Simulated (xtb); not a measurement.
# GFN2-xTB run of C3H10Sn (Sn(iPr)H3)

What is the electronic atomisation energy of C3H10Sn (Sn(iPr)H3) at GFN2-xTB? 

The calculation is run with xtb 6.7.1.

8 further runs of the same task are left out: 8 set aside as unsound or not needed.

**1. The molecule**

The species is C3H10Sn (14 atoms), meant as a singlet with charge 0. As SMILES, `[H][Sn]([H])([H])[CH](C)C`. Geometry: a GFN2-xTB relaxation, a rough one for these elements and not checked as a minimum.

Bond lengths: Sn1–C2 2.193 Å, C2–C3 1.517 Å, C2–C4 1.517 Å, C2–H5 1.092 Å, C3–H6 1.088 Å, C3–H7 1.088 Å, C3–H8 1.090 Å, C4–H9 1.089 Å, C4–H10 1.088 Å, C4–H11 1.088 Å, Sn1–H12 1.669 Å, Sn1–H13 1.669 Å, Sn1–H14 1.668 Å. Some angles: Sn1–C2–C3 111.0°, Sn1–C2–C4 110.8°, C3–C2–C4 111.2°, Sn1–C2–H5 106.3°, C3–C2–H5 108.7°, C4–C2–H5 108.7°, C2–Sn1–H12 113.2°, C2–Sn1–H13 113.1°, C2–Sn1–H14 112.2°, C2–C3–H6 111.4°.

**2. Energy and gradient at GFN2-xTB**

.CHRG

```
0
```

.UHF

```
0
```

struc.xyz

```xyz
14
start
Sn     0.188890     0.365710    -1.813900
C      0.177250     0.327930     0.378960
C      0.965240    -0.855850     0.906000
C     -1.244030     0.320040     0.909530
H      0.667170     1.248110     0.704810
H      1.993460    -0.838390     0.550530
H      0.510650    -1.794660     0.597390
H      0.982810    -0.831850     1.995220
H     -1.230480     0.350390     1.998520
H     -1.805370     1.181430     0.553730
H     -1.767980    -0.583030     0.604560
H      1.727010     0.351660    -2.462380
H     -0.569810     1.709540    -2.450720
H     -0.594800    -0.951010    -2.472250
```

The run is started by

```bash
$ xtb --grad --gfn2 -- struc.xyz > out.txt 2> xtb.err
```

Standard output:

```text
* xtb version 6.7.1
[...]
          :  # basis functions                  32          :
[...]
          :  # electrons                        26          :
[...]
          :  Hamiltonian                  GFN2-xTB          :
[...]
          :  net charge                          0          :
          :  unpaired electrons                  0          :
[...]
   *** convergence criteria satisfied after 12 iterations ***
[...]
         ::                     SUMMARY                     ::
         :::::::::::::::::::::::::::::::::::::::::::::::::::::
         :: total energy             -13.583515446508 Eh    ::
         :: gradient norm              0.000551566732 Eh/a0 ::
         :: HOMO-LUMO gap              6.096264699982 eV    ::
         ::.................................................::
         :: SCC energy               -13.747051708746 Eh    ::
         :: -> isotropic ES            0.002529543830 Eh    ::
         :: -> anisotropic ES          0.002982199974 Eh    ::
         :: -> anisotropic XC          0.007440591875 Eh    ::
         :: -> dispersion             -0.007897767495 Eh    ::
         :: repulsion energy           0.163536262239 Eh    ::
         :: add. restraining           0.000000000000 Eh    ::
         :: total charge              -0.000000000000 e     ::
         :::::::::::::::::::::::::::::::::::::::::::::::::::::
[...]
        13        2.0000           -0.4046134             -11.0101 (HOMO)
        14                         -0.1805798              -4.9138 (LUMO)
[...]
          | TOTAL ENERGY              -13.583515446508 Eh   |
          | GRADIENT NORM               0.000551566732 Eh/α |
          | HOMO-LUMO GAP               6.096264699982 eV   |
           -------------------------------------------------
[...]
```

Standard error:

```text
normal termination of xtb
```

Wall time 0.025 s (1 thread of AMD EPYC 9R45 (Zen 5), shared host).

**3. The C atom: the energy at GFN2-xTB**

start.xyz

```xyz
1

C      0.00000     0.00000     0.00000
```

Run the same way, it converges to -1.79330 Eh (log not shown).

**4. The H atom: the energy at GFN2-xTB**

detailed.inp

```
$chrg 0
$spin 1
$end
```

struc.tmol

```
$coord
      0.000000000000      0.000000000000      0.000000000000  h
$end
```

Run the same way, it converges to -0.39348 Eh (log not shown).

**5. The Sn atom: a single-point energy at GFN2-xTB**

input.inp

```
$chrg 0
$spin 2
$end
```

input.xyz

```xyz
1

Sn     0.000000     0.000000     0.000000
```

Run the same way, it converges to -2.01108 Eh (log not shown).

**6. What came out**

Level: GFN2-xTB.

| quantity | value |
| --- | --- |
| molecule: total energy | -13.58352 Eh |
| molecule: dipole moment | 1.91 D |
| molecule: HOMO energy | -11.01 eV |
| molecule: LUMO energy | -4.91 eV |
| molecule: HOMO–LUMO gap | 6.10 eV |
| molecule: dispersion energy | -20.74 kJ/mol |
| molecule: largest force on an atom | 0.013 eV/Å |
| molecule: mean polarisability (D4 model) | 79.3 bohr³ |
| C atom: total energy | -1.79330 Eh |
| C atom: dipole moment | 0.00 D |
| C atom: HOMO energy (partly filled) | -12.88 eV |
| C atom: LUMO energy | -12.88 eV |
| C atom: mean polarisability (D4 model) | 12.3 bohr³ |
| H atom: total energy | -0.39348 Eh |
| H atom: dipole moment | 0.00 D |
| H atom: HOMO energy (partly filled) | -10.71 eV |
| H atom: mean polarisability (D4 model) | 5.0 bohr³ |
| Sn atom: total energy | -2.01108 Eh |
| Sn atom: dipole moment | 0.00 D |
| Sn atom: HOMO energy (partly filled) | -7.37 eV |
| Sn atom: LUMO energy | -7.37 eV |
| Sn atom: mean polarisability (D4 model) | 57.3 bohr³ |
| electronic atomisation energy | 61.436 eV |

What this shows: The method runs without spin polarisation, so open shells lack the exchange term that lowers high spin: such energies come out too high. Taking the molecule apart into free atoms costs 61.44 eV (5928 kJ/mol), before zero-point energy and without spin-orbit coupling. Tight-binding and semi-empirical models aren't fitted to free atoms, so this value can be far from the true one.
